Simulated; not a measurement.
# CdSe (rocksalt type): from bands to localised orbitals, part 2 of 4

Aim: build maximally localised Wannier functions for CdSe (rocksalt type) from several sets of trial orbitals, and check spreads and centres, and how well the models interpolate the bands. The runs, in order: PBE, anion s p, 6×6×6; PBE, anion s p, 4×4×4; PBE, anion s p, 8×8×8; PBE, anion p, 6×6×6; PBE, all s p, disentangled, 6×6×6; PBE, metal d and anion p, 6×6×6; PBE, metal d, 6×6×6; r2SCAN, anion s p, 6×6×6; r2SCAN, all s p, disentangled, 6×6×6; r2SCAN, metal d and anion p, 6×6×6; HSE06, anion s p, 6×6×6 (level, trial orbitals, Wannier mesh).

Plane waves, PAW. The steps go on from the part before.

## 6. PBE, all s p, disentangled, 6×6×6

input.yaml

```yaml
crystal:
  lattice:
    - [0.0, 2.8429458735, 2.8429458735]
    - [2.8429458735, 0.0, 2.8429458735]
    - [2.8429458735, 2.8429458735, 0.0]
  atoms:
    - { symbol: Cd, position: [0.0, 0.0, 0.0] }
    - { symbol: Se, position: [0.5, 0.5, 0.5] }
kpoints:
  mp_grid: { grid: [6, 6, 6] }
  band_path:
    path:
      - [[0.0, 0.0, 0.0], [0.5, -5.023413781798e-17, 0.5], [0.625, 0.25, 0.625]]
      - [[0.375, 0.375, 0.75], [0.0, 0.0, 0.0], [0.5, 0.5, 0.5], [0.5, 0.25, 0.75], [0.5, -5.023413781798e-17, 0.5]]
    npoints: 10
hamiltonian:
  xc: pbe
scf:
  occupations: { method: fermi_dirac, width: 0.02 }
  n_extra_bands: 8
output:
  forces: false
  stress: false
  eigenvalues: true
  wannier:
    kmesh: [6, 6, 6]
    projections:
      - { species: Se, l: s, shell: 4 }
      - { species: Se, l: p, shell: 4 }
      - { species: Cd, l: s, shell: 5 }
      - { species: Cd, l: p, shell: 5 }
    minimise: true
    write_hr: true
    conv_tol: 1.0e-08
    max_iter: 3000
    disentanglement: { window: [-15.48, 26.52], frozen_window: [3.02, 12.02] }
```

Run with:

```bash
$ dft run input.yaml --threads 4 --pin off --max-ram 3686MiB --backend cpu --events-out ev --progress --plain --runs-dir out
```

The program printed:

```text
Warning: RAYON_NUM_THREADS=4 ignored (pool sized by the plan → 4); use --threads N
Cd: the file doesn't list 5p, so it is added from the neutral free atom; the dataset's partial waves leave at most 1.3e-2 of an orbital's norm unspanned inside its sphere
scf.n_extra_bands = 8 over 18 filled bands (N_el = 36.0): the run solves 26 bands
Engine: dft, aarch64-unknown-linux-gnu
Pseudopotentials: kind: paw
Pseudopotential: Cd, paw, valence charge 20, recommended cutoff 420 eV (normal), Cd.paw
Pseudopotential: Se, paw, valence charge 16, recommended cutoff 420 eV (normal), Se.paw
Functional definition: PBE
  parameter kappa = 0.804
  parameter beta = 0.06672455060314922
  exchange = pbe_x(kappa = kappa, mu = beta*pi^2/3)
  correlation = pbe_c(beta = beta)
Crystal: 2 atoms, lattice volume = 45.955 Å³
Basis set: ecut = 420 eV, 893 PW (Γ)
Bands: 26, of which v1, the nominal top of the filled ones, is band 18 counted from 1 (17 counted from 0)
Symmetry: 48 space group operations
Space group: Fm-3m (ITA 225), of the structure as read, at distance tolerance 3.6e-5 Å
k-points: 16 of 216
Non-local potential: Cd, projectors of the file, l = 0: 3, l = 1: 2, l = 2: 2, l = 3: 1
Non-local potential: Se, projectors of the file, l = 0: 2, l = 1: 2, l = 2: 3, l = 3: 1
PAW form: soft (Blöchl's): semilocal exchange-correlation on the pseudo side does not see the compensation charge
PAW one-centre angular grid: Cd, 590 points (default); XC on 64 Gauss nodes
PAW one-centre angular grid: Se, 590 points (default); XC on 64 Gauss nodes
Initial density: superposition of atomic densities (neutral atoms: chi_scale 0, normalization atom), corrected by the library's trained network
Initial wavefunctions: pseudopotential atomic-orbital guess
Functional: x = pbe(κ = 0.804, μ = 0.2195149727645171), c = pbe(β = 0.06672455060314922)
SCF iter   1: F=—  HF=-13724.490633 eV  |F-HF|=—  |Δ(HF+E_count)|=         —  Δρ=7.61e-4  dr2=1.92e-4  ethr=1.77e-3  ⟨swp⟩=5.0  Hψ=1850  notcnv=0
preconditioner: auto → LDOS  [insulator: Δε(μ)=0.256 eV  Ē_g=15.774 eV  σ=0.020 eV  W_gap=0.82  n_scr=14 (ndim 8)  ℏωp=23.2 eV  f_vac=0.033  D(μ)=1.18/eV (n_scr^D=8)  ε∞_Penn≈3.2  β→1.0]
SCF iter   2: F=—  HF=-13724.491374 eV  |F-HF|=—  |Δ(HF+E_count)|=   7.41e-4  Δρ=3.28e-4  dr2=3.21e-5  ethr=5.33e-7  ⟨swp⟩=2.2  Hψ=901  notcnv=0  defer=38
SCF iter   3: F=—  HF=-13724.491381 eV  |F-HF|=—  |Δ(HF+E_count)|=   7.08e-6  Δρ=1.28e-4  dr2=4.64e-6  ethr=8.93e-8  ⟨swp⟩=2.0  Hψ=661  notcnv=0  defer=38
SCF iter   4: F=—  HF=-13724.491380 eV  |F-HF|=—  |Δ(HF+E_count)|=   8.45e-7  Δρ=3.85e-5  dr2=4.35e-7  ethr=1.29e-8  ⟨swp⟩=2.6  Hψ=676  notcnv=0  defer=38
iter 5 did not close the SCF: its close was put off for the readings that it lacked (scf_convergence_deferred on its scf_iter line)
SCF iter   5: F=-13724.491380 eV  HF=-13724.491380 eV  |F-HF|=1.76e-8  |Δ(HF+E_count)|=   6.50e-8  Δρ=6.06e-6  dr2=1.18e-8  ethr=1.21e-9  ⟨swp⟩=2.0  Hψ=637  notcnv=0  defer=38
SCF iter   6: F=-13724.491380 eV  HF=-13724.491380 eV  |F-HF|=4.22e-10  |Δ(HF+E_count)|=   6.46e-9  Δρ=1.25e-6  dr2=3.20e-10  ethr=3.27e-11  ⟨swp⟩=4.2  Hψ=1514  notcnv=0
SCF 1 converged in 6 iterations: F = -13724.491380 eV  dr2 = 3.20e-10
NSCF: frozen V_eff on 62 k-points
NSCF: frozen V_eff on 19 k-points
the Wannier pass solved 19 of the 216 points of its mesh, and has the states at the others by symmetry: states obtained by the crystal's operations at points that were solved too leave a residual of 3.41e-13 eV (read by the count's bands and the next), within 4.17e-6 eV
NSCF: frozen V_eff on 19 k-points
the Wannier pass solved 19 of the 216 points of its mesh, and has the states at the others by symmetry: states obtained by the crystal's operations at points that were solved too leave a residual of 3.09e-13 eV (read by the count's bands and the next), within 4.17e-6 eV
SCF converged after 6 iterations
Free energy (F): -13724.491380 eV
Harris-Foulkes:  -13724.491380 eV  (|F-HF|=4.22e-10)
Internal energy: -13724.489804 eV  (E = F + TS)
E sigma→0 (E₀):  -13724.490592 eV
Entropy (-TS):   -0.001576 eV (-0.788 meV/atom)
Fermi energy:    10.550374 eV
--- Per-component energies (eV) ---
  E_band       = -787.743079
  E_kinetic    = 623.773877
  E_local      = -5429.744169  (includes V_loc(G=0)·N_el)
  E_nonlocal   = -561.711871
  E_hartree    = 2611.086631
  E_xc         = -281.005941
  E_vxc        = -319.923401  (∫ρ·V_xc dr)
  E_paw        = -5995.266177  (= ΣΔE_a)
  E_vpaw       = -322.309415  (= ΣTr[D̂ρ^β])
  E_aug_tail   = -0.000487  (compensation charges beyond the density's cutoff)
  E_ewald      = -4691.621666
  E_smearing   = -0.001576  (= −TS)
  E_closure    = -0.000000  (closes the sum)
  Σ components = -13724.491380   (vs F -13724.491380, Δ=0.00e0)
--- Band table (eV; the first three rows and the last of 16) ---
  k-point 0: bands = ["-91.4033", "-52.4740", "-52.4740", "-52.4740", "-36.2333", "-36.2333", "-36.2300", "-36.2300", "-36.2300", "-2.5236", "2.5878", "2.5878", "2.6049", "2.6049", "2.6049", "9.8896", "9.8896", "9.8896", "10.7763", "19.2536", "19.2536", "19.2536", "20.4874", "20.4874", "20.4874", "20.6305"]
  k-point 1: bands = ["-91.4033", "-52.4742", "-52.4741", "-52.4741", "-36.2332", "-36.2332", "-36.2300", "-36.2300", "-36.2300", "-2.3182", "2.5266", "2.5266", "2.5853", "2.6402", "2.6402", "7.9475", "10.0276", "10.0276", "12.6491", "17.4916", "18.2635", "18.2635", "20.1244", "20.2040", "20.2040", "23.2703"]
  k-point 2: bands = ["-91.4033", "-52.4746", "-52.4741", "-52.4741", "-36.2332", "-36.2332", "-36.2299", "-36.2299", "-36.2299", "-1.8379", "2.4052", "2.4052", "2.5088", "2.7162", "2.7162", "6.1674", "10.3383", "10.3383", "13.6562", "16.5181", "16.5181", "16.6799", "20.4977", "21.7273", "21.7273", "27.0498"]
  k-point 15: bands = ["-91.4033", "-52.4747", "-52.4745", "-52.4744", "-36.2333", "-36.2331", "-36.2300", "-36.2298", "-36.2296", "-1.6062", "2.5332", "2.5436", "2.6986", "2.8097", "3.2169", "6.7770", "7.5818", "7.8069", "12.4704", "16.9812", "17.7748", "19.1368", "21.8556", "23.6702", "25.6461", "26.0358"]
Wannier search: line search 1 of at most 3000: gauge-dependent spread (as the search counts it) 5.7000319 Å², largest recent change 2.6e0 Å² and fall left 2.3e-2 Å² against conv_tol 1.0e-8 Å², 0 stops escaped
WARN: <dir> by an estimate from the overlaps, the levels of the selected subspace lie 0.039 eV from the frozen bands on average, midway between mesh points. Up to 0.02 eV counts as a good interpolation. More projections, another frozen window or a finer output.wannier.kmesh can bring them closer
```

Run time: 4.2 s. Hardware: 4 threads of Arm Neoverse V1, shared host; peak memory 0.4 GiB.

wannier.win, as written (k points left out):

```
! dft wannier90 interface
! projections by site (counted from 0) and shell: 1 4S, 1 4P, 0 5S, 0 5P
! states of the run's bands (counted from 1): 1-29
num_bands = 29
num_wann  = 8
num_iter  = 2000
conv_tol = 1e-8
conv_window = 5
dis_win_min = -15.48
dis_win_max = 26.52
dis_froz_min = 3.02
dis_froz_max = 12.02
dis_num_iter = 10000
guiding_centres = true
write_hr = true

begin unit_cell_cart
Ang
  0.0  2.8429458735  2.8429458735
  2.8429458735  0.0  2.8429458735
  2.8429458735  2.8429458735  0.0
end unit_cell_cart

begin atoms_frac
Cd  0.0  0.0  0.0
Se  0.5  0.5  0.5
end atoms_frac

mp_grid = 6 6 6
```

The windows are typed on the program's own energy scale, on which the last band filled by count tops at 10.55 eV (the bands overlap, so it is not filled everywhere).

The head of wannier.spreads.toml:

```toml
omega_i_ang2 = 17.417058706740903
omega_d_ang2 = 0.021641868015227043
omega_od_ang2 = 3.1856063986622205
omega_total_ang2 = 20.62430697341835
least_projectability = 0.14578533926838197
b_vectors_match_mmn = true
n_iter = 81
converged = true
rejected_fitted_steps = 2
dis_converged = true
dis_n_iter = 94
dis_n_moved = 0
dis_level_miss = 0.03866126673371778
```

The functions (centres in Å, on-site energies from the highest level of the last filled band):

| n | x | y | z | spread (Å²) | on-site (eV) | nearest atoms | distance (Å) |
| --- | --- | --- | --- | --- | --- | --- | --- |
| 1 | 3.117 | 2.569 | 2.569 | 2.580 | -1.514 | Se2 | 0.47 |
| 2 | 2.569 | 3.117 | 2.569 | 2.580 | -1.514 | Se2 | 0.47 |
| 3 | 2.569 | 2.569 | 3.117 | 2.580 | -1.514 | Se2 | 0.47 |
| 4 | 3.117 | 3.117 | 3.117 | 2.580 | -1.514 | Se2 | 0.47 |
| 5 | 0.414 | -0.414 | -0.414 | 2.576 | 3.627 | Cd1 | 0.72 |
| 6 | -0.414 | -0.414 | 0.414 | 2.576 | 3.627 | Cd1 | 0.72 |
| 7 | 0.414 | 0.414 | 0.414 | 2.576 | 3.627 | Cd1 | 0.72 |
| 8 | -0.414 | 0.414 | -0.414 | 2.576 | 3.627 | Cd1 | 0.72 |

The largest hoppings ⟨m, 0|H|n, R⟩, one of each Hermitian pair (signs follow the phases of the functions):

```
m  n      R  distance (Å)  t (eV)
1  2  0 0 0          0.77  -2.456
1  4  0 0 0          0.77   2.456
2  4  0 0 0          0.77   2.456
2  3  0 0 0          0.77   2.456
1  3  0 0 0          0.77   2.456
3  4  0 0 0          0.77  -2.456
3  5  1 1 0          2.27   1.527
2  7  1 0 0          2.27  -1.527
```

Interpolated bands at the corners of the path, eV from the highest level of the last filled band:

```
point      e1     e2     e3     e4     e5    e6     e7     e8
    Γ  -13.08  -0.67  -0.67  -0.67   0.22  9.93   9.93   9.93
    X   -7.22  -4.26  -2.16  -2.16  -0.44  9.91  10.52  10.52
    U   -7.27  -3.72  -3.70  -1.47   1.52  7.88   8.30   9.39
    K   -7.27  -3.72  -3.70  -1.47   1.52  7.88   8.30   9.39
    Γ  -13.08  -0.67  -0.67  -0.67   0.22  9.93   9.93   9.93
    L  -12.08  -5.07  -0.03  -0.03   3.13  5.39   5.39   6.49
    W   -7.31  -3.28  -3.26  -3.12   2.96  5.93   9.48   9.49
    X   -7.22  -4.26  -2.16  -2.16  -0.44  9.91  10.52  10.52
```

Along the path each interpolated band stays within 1.92, 0.06, 0.04, 0.02, 0.22, 0.51, 2.03, 2.04 eV of the nearest computed level, from the lowest band up; bands outside the frozen window needn't match, and between the mesh's points a coarse mesh lets the others stray too.

Misses of an eV or more mean that the model does not follow those bands.

The least projectability is 0.15: some state is hardly reached by the trial orbitals.

## 7. PBE, metal d and anion p, 6×6×6

Changes to input.yaml since step 6:

```diff
@@ -19,3 +19,3 @@
   occupations: { method: fermi_dirac, width: 0.02 }
-  n_extra_bands: 8
+  n_extra_bands: 6
 output:
@@ -26,7 +26,3 @@
     kmesh: [6, 6, 6]
-    projections:
-      - { species: Se, l: s, shell: 4 }
-      - { species: Se, l: p, shell: 4 }
-      - { species: Cd, l: s, shell: 5 }
-      - { species: Cd, l: p, shell: 5 }
+    projections: [{ species: Cd, l: d, shell: 4 }, { species: Se, l: p, shell: 4 }]
     minimise: true
@@ -35,2 +31,5 @@
     max_iter: 3000
-    disentanglement: { window: [-15.48, 26.52], frozen_window: [3.02, 12.02] }
+  write_density: true
+  write_potential: true
+  elf: true
+  volumetric_format: npy
```

Run with:

```bash
$ dft run input.yaml --threads 4 --pin off --max-ram 3686MiB --backend cpu --events-out ev --progress --plain --runs-dir out
```

The program printed:

```text
Warning: RAYON_NUM_THREADS=4 ignored (pool sized by the plan → 4); use --threads N
scf.n_extra_bands = 6 over 18 filled bands (N_el = 36.0): the run solves 24 bands
Engine: dft, aarch64-unknown-linux-gnu
Pseudopotentials: kind: paw
Pseudopotential: Cd, paw, valence charge 20, recommended cutoff 420 eV (normal), Cd.paw
Pseudopotential: Se, paw, valence charge 16, recommended cutoff 420 eV (normal), Se.paw
Functional definition: PBE
  parameter kappa = 0.804
  parameter beta = 0.06672455060314922
  exchange = pbe_x(kappa = kappa, mu = beta*pi^2/3)
  correlation = pbe_c(beta = beta)
Crystal: 2 atoms, lattice volume = 45.955 Å³
Basis set: ecut = 420 eV, 893 PW (Γ)
Bands: 24, of which v1, the nominal top of the filled ones, is band 18 counted from 1 (17 counted from 0)
Symmetry: 48 space group operations
Space group: Fm-3m (ITA 225), of the structure as read, at distance tolerance 3.6e-5 Å
k-points: 16 of 216
Non-local potential: Cd, projectors of the file, l = 0: 3, l = 1: 2, l = 2: 2, l = 3: 1
Non-local potential: Se, projectors of the file, l = 0: 2, l = 1: 2, l = 2: 3, l = 3: 1
PAW form: soft (Blöchl's): semilocal exchange-correlation on the pseudo side does not see the compensation charge
PAW one-centre angular grid: Cd, 590 points (default); XC on 64 Gauss nodes
PAW one-centre angular grid: Se, 590 points (default); XC on 64 Gauss nodes
Initial density: superposition of atomic densities (neutral atoms: chi_scale 0, normalization atom), corrected by the library's trained network
Initial wavefunctions: pseudopotential atomic-orbital guess
Functional: x = pbe(κ = 0.804, μ = 0.2195149727645171), c = pbe(β = 0.06672455060314922)
SCF iter   1: F=—  HF=-13724.490581 eV  |F-HF|=—  |Δ(HF+E_count)|=         —  Δρ=7.62e-4  dr2=1.92e-4  ethr=1.77e-3  ⟨swp⟩=5.2  Hψ=1693  notcnv=0
preconditioner: auto → LDOS  [insulator: Δε(μ)=0.256 eV  Ē_g=14.154 eV  σ=0.020 eV  W_gap=0.82  n_scr=14 (ndim 8)  ℏωp=23.2 eV  f_vac=0.033  D(μ)=1.18/eV (n_scr^D=8)  ε∞_Penn≈3.7  β→1.0]
SCF iter   2: F=—  HF=-13724.491377 eV  |F-HF|=—  |Δ(HF+E_count)|=   7.95e-4  Δρ=3.30e-4  dr2=3.31e-5  ethr=5.33e-7  ⟨swp⟩=2.1  Hψ=860  notcnv=0  defer=17
SCF iter   3: F=—  HF=-13724.491381 eV  |F-HF|=—  |Δ(HF+E_count)|=   4.09e-6  Δρ=1.28e-4  dr2=4.66e-6  ethr=9.21e-8  ⟨swp⟩=2.0  Hψ=649  notcnv=0  defer=17
SCF iter   4: F=—  HF=-13724.491380 eV  |F-HF|=—  |Δ(HF+E_count)|=   8.62e-7  Δρ=3.65e-5  dr2=3.94e-7  ethr=1.30e-8  ⟨swp⟩=2.4  Hψ=671  notcnv=0  defer=17
iter 5 did not close the SCF: its close was put off for the readings that it lacked (scf_convergence_deferred on its scf_iter line)
SCF iter   5: F=-13724.491380 eV  HF=-13724.491380 eV  |F-HF|=1.99e-8  |Δ(HF+E_count)|=   4.84e-8  Δρ=5.69e-6  dr2=1.08e-8  ethr=1.10e-9  ⟨swp⟩=2.0  Hψ=626  notcnv=0  defer=17
SCF iter   6: F=-13724.491380 eV  HF=-13724.491380 eV  |F-HF|=4.24e-10  |Δ(HF+E_count)|=   7.53e-9  Δρ=1.29e-6  dr2=3.44e-10  ethr=2.99e-11  ⟨swp⟩=3.9  Hψ=1304  notcnv=0
SCF 1 converged in 6 iterations: F = -13724.491380 eV  dr2 = 3.44e-10
NSCF: frozen V_eff on 62 k-points
NSCF: frozen V_eff on 19 k-points
WARN: eigensolver did not converge (k=12): 1 band(s) unlocked after 20 sweeps at ethr=1.20e-12 eV (storage-precision floor; scheduled 1.00e-12 eV) (lowest unlocked band 23, counted from 0; max residual 3.53e-5 eV among the unlocked bands, 3.53e-5 eV over every band; other slots of this pass that fall short are told together in one closing line; warning suppressed until the next SCF loop or pass starts)
WARN: eigensolver did not converge in 2 slots of this pass, the one above among them; of largest residual over every band (k=12): 1 band(s) unlocked (lowest unlocked band 23, counted from 0; max residual 3.53e-5 eV among the unlocked bands, 3.53e-5 eV over every band); of lowest unlocked band (k=12): band 23
the Wannier pass solved 19 of the 216 points of its mesh, and has the states at the others by symmetry: states obtained by the crystal's operations at points that were solved too leave a residual of 5.13e-13 eV (read by the count's bands and the next), within 4.17e-6 eV
SCF converged after 6 iterations
Free energy (F): -13724.491380 eV
Harris-Foulkes:  -13724.491380 eV  (|F-HF|=4.24e-10)
Internal energy: -13724.489804 eV  (E = F + TS)
E sigma→0 (E₀):  -13724.490592 eV
Entropy (-TS):   -0.001576 eV (-0.788 meV/atom)
Fermi energy:    10.550374 eV
--- Per-component energies (eV) ---
  E_band       = -787.743070
  E_kinetic    = 623.773882
  E_local      = -5429.744147  (includes V_loc(G=0)·N_el)
  E_nonlocal   = -561.711894
  E_hartree    = 2611.086610
  E_xc         = -281.005946
  E_vxc        = -319.923407  (∫ρ·V_xc dr)
  E_paw        = -5995.266155  (= ΣΔE_a)
  E_vpaw       = -322.309391  (= ΣTr[D̂ρ^β])
  E_aug_tail   = -0.000487  (compensation charges beyond the density's cutoff)
  E_ewald      = -4691.621666
  E_smearing   = -0.001576  (= −TS)
  E_closure    = -0.000000  (closes the sum)
  Σ components = -13724.491380   (vs F -13724.491380, Δ=0.00e0)
--- Band table (eV; the first three rows and the last of 16) ---
  k-point 0: bands = ["-91.4033", "-52.4740", "-52.4740", "-52.4740", "-36.2333", "-36.2333", "-36.2300", "-36.2300", "-36.2300", "-2.5236", "2.5878", "2.5878", "2.6049", "2.6049", "2.6049", "9.8896", "9.8896", "9.8896", "10.7763", "19.2536", "19.2536", "19.2536", "20.4874", "20.4874"]
  k-point 1: bands = ["-91.4033", "-52.4742", "-52.4741", "-52.4741", "-36.2332", "-36.2332", "-36.2300", "-36.2300", "-36.2300", "-2.3182", "2.5266", "2.5266", "2.5853", "2.6402", "2.6402", "7.9475", "10.0276", "10.0276", "12.6491", "17.4916", "18.2635", "18.2635", "20.1244", "20.2040"]
  k-point 2: bands = ["-91.4033", "-52.4746", "-52.4741", "-52.4741", "-36.2332", "-36.2332", "-36.2299", "-36.2299", "-36.2299", "-1.8379", "2.4052", "2.4052", "2.5088", "2.7162", "2.7162", "6.1674", "10.3383", "10.3383", "13.6562", "16.5181", "16.5181", "16.6799", "20.4977", "21.7273"]
  k-point 15: bands = ["-91.4033", "-52.4747", "-52.4745", "-52.4744", "-36.2333", "-36.2331", "-36.2300", "-36.2298", "-36.2296", "-1.6062", "2.5332", "2.5436", "2.6986", "2.8097", "3.2169", "6.7770", "7.5818", "7.8069", "12.4704", "16.9812", "17.7748", "19.1368", "21.8556", "23.6702"]
Wannier search: line search 1 of at most 3000: gauge-dependent spread (as the search counts it) 0.6484441 Å², largest recent change 3.7e-2 Å² and fall left 4.1e-5 Å² against conv_tol 1.0e-8 Å², 0 stops escaped
```

It took 1.9 s on 4 threads of Arm Neoverse V1, shared host; peak memory 0.35 GiB.

The eigensolver's warning concerns residuals under 0.0001 eV, too small to move the results.

wannier.win, as written (k points left out):

```
! dft wannier90 interface
! projections by site (counted from 0) and shell: 0 4D, 1 4P
! states of the run's bands (counted from 1): 11-18
! their least projectability: 0.7188
num_bands = 8
num_wann  = 8
num_iter  = 2000
conv_tol = 1e-8
conv_window = 5
guiding_centres = true
write_hr = true

begin unit_cell_cart
Ang
  0.0  2.8429458735  2.8429458735
  2.8429458735  0.0  2.8429458735
  2.8429458735  2.8429458735  0.0
end unit_cell_cart

begin atoms_frac
Cd  0.0  0.0  0.0
Se  0.5  0.5  0.5
end atoms_frac

mp_grid = 6 6 6
```

wannier.win names the bands that the functions span: 11-18 (counted from 1; 18 are filled by count, though the bands overlap).

The head of wannier.spreads.toml:

```toml
omega_i_ang2 = 11.21769080198277
omega_d_ang2 = 0.00000000000000000000000014841699114664624
omega_od_ang2 = 0.5568295707926458
omega_total_ang2 = 11.774520372775415
least_projectability = 0.7187957787535876
b_vectors_match_mmn = true
n_iter = 37
converged = true
rejected_fitted_steps = 1
```

The functions (centres in Å, on-site energies from the highest level of the last filled band):

| n | x | y | z | spread (Å²) | on-site (eV) | nearest atoms | distance (Å) |
| --- | --- | --- | --- | --- | --- | --- | --- |
| 1 | 0.000 | 0.000 | 0.000 | 0.813 | -7.612 | Cd1 | 0.00 |
| 2 | 0.000 | 0.000 | 0.000 | 0.575 | -7.849 | Cd1 | 0.00 |
| 3 | 0.000 | 0.000 | 0.000 | 0.575 | -7.849 | Cd1 | 0.00 |
| 4 | 0.000 | 0.000 | 0.000 | 0.813 | -7.612 | Cd1 | 0.00 |
| 5 | 0.000 | 0.000 | 0.000 | 0.575 | -7.849 | Cd1 | 0.00 |
| 6 | 2.843 | 2.843 | 2.843 | 2.808 | -2.604 | Se2 | 0.00 |
| 7 | 2.843 | 2.843 | 2.843 | 2.808 | -2.604 | Se2 | 0.00 |
| 8 | 2.843 | 2.843 | 2.843 | 2.808 | -2.604 | Se2 | 0.00 |

The largest hoppings ⟨m, 0|H|n, R⟩, one of each Hermitian pair (signs follow the phases of the functions):

```csv
m,n,R,distance (Å),t (eV)
7,7,0 1 0,4.02,0.568
8,8,1 -1 0,4.02,0.568
6,6,0 1 -1,4.02,0.568
6,1,0 0 1,2.84,0.541
6,1,1 1 0,2.84,-0.541
7,1,0 0 1,2.84,0.541
7,1,1 1 0,2.84,-0.541
6,4,0 1 0,2.84,0.469
6,4,1 0 1,2.84,-0.469
8,4,1 0 1,2.84,0.469
8,4,0 1 0,2.84,-0.469
7,4,1 0 0,2.84,0.468
7,4,0 1 1,2.84,-0.468
8,4,0 1 1,2.84,0.467
```

Interpolated bands at the corners of the path, eV from the highest level of the last filled band:

```
point     e1     e2     e3     e4     e5     e6     e7     e8
    Γ  -7.97  -7.97  -7.95  -7.95  -7.95  -0.67  -0.67  -0.67
    X  -8.07  -7.88  -7.75  -7.75  -7.22  -4.26  -2.16  -2.16
    U  -8.03  -8.03  -7.85  -7.77  -7.44  -3.72  -3.70  -1.45
    K  -8.03  -8.03  -7.85  -7.77  -7.44  -3.72  -3.70  -1.45
    Γ  -7.97  -7.97  -7.95  -7.95  -7.95  -0.67  -0.67  -0.67
    L  -8.21  -8.21  -8.12  -7.80  -7.80  -5.07  -0.03  -0.03
    W  -8.07  -7.94  -7.94  -7.75  -7.37  -3.28  -3.28  -3.24
    X  -8.07  -7.88  -7.75  -7.75  -7.22  -4.26  -2.16  -2.16
```

Along the path each interpolated band stays within 0.01, 0.01, 0.00, 0.00, 0.01, 0.22, 0.11, 0.07 eV of the nearest computed level, from the lowest band up.

(Part 2 of 4 ends here.)
